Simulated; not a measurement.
# Exchange and kinetic functionals tested on atomic densities: Lu⁺, At²⁺, S⁴⁺, Lu²⁺, Au, Se²⁷⁺

The task here is to estimate one member of a computed series from the others.

The numbers are computed with a radial shooting solver on a logarithmic mesh, Libxc functionals (non-relativistic Kohn-Sham, PBE, spin-polarised, spherical densities, point nucleus; open shells are filled with parallel spins first), except any that are marked as measured or tabulated.

## The system

- species: Lu⁺ ([Xe] 4f14 6s2), At²⁺ ([Hg] 6p3), S⁴⁺ ([Ne] 3s2), Lu²⁺ ([Xe] 4f14 6s1), Au ([Xe] 4f14 5d10 6s1), Se²⁷⁺ ([He] 2s2 2p3)

The first run:

Settings of this run:

```text
Z 71
configuration [Xe] 4f14 6s2
relativity non-relativistic
functional pbe,pbe
spin polarised
nucleus point
```

Among the steps run: Lu⁺, [Xe] 4f14 6s2.

One table of the session follows, with a row left open; its other results are not shown here.

It belongs to the step «Lu⁺, [Xe] 4f14 6s2». Radial moments (bohr):

| level | <r> | outermost maximum (interpolated) | 90 % within | nodes |
| --- | --- | --- | --- | --- |
| 3d | 0.1939 | 0.159 | 0.300 | 0 |
| 4s | 0.5174 | 0.482 | 0.742 | 3 |
| 4p | ? | ? | ? | ? |
| 4d | 0.5501 | 0.483 | 0.826 | 1 |
| 5s | 1.275 | 1.14 | 1.84 | 4 |
| 5p | 1.432 | 1.24 | 2.10 | 3 |
| 4f | 0.6908 | 0.461 | 1.18 | 0 |
| 6s | 3.495 | 3.10 | 5.05 | 5 |

**Question.** Estimate the row for 4p.

As computed: <r>: 0.5267; outermost maximum (interpolated): 0.484; 90 % within: 0.766; nodes: 2. In the column «<r>» it lies between 4s (0.5174) and 4d (0.5501).

Cost: 6 timed runs behind this took 0.14 to 0.46 s of wall time each (median 0.44 s), on one thread (processor not recorded).
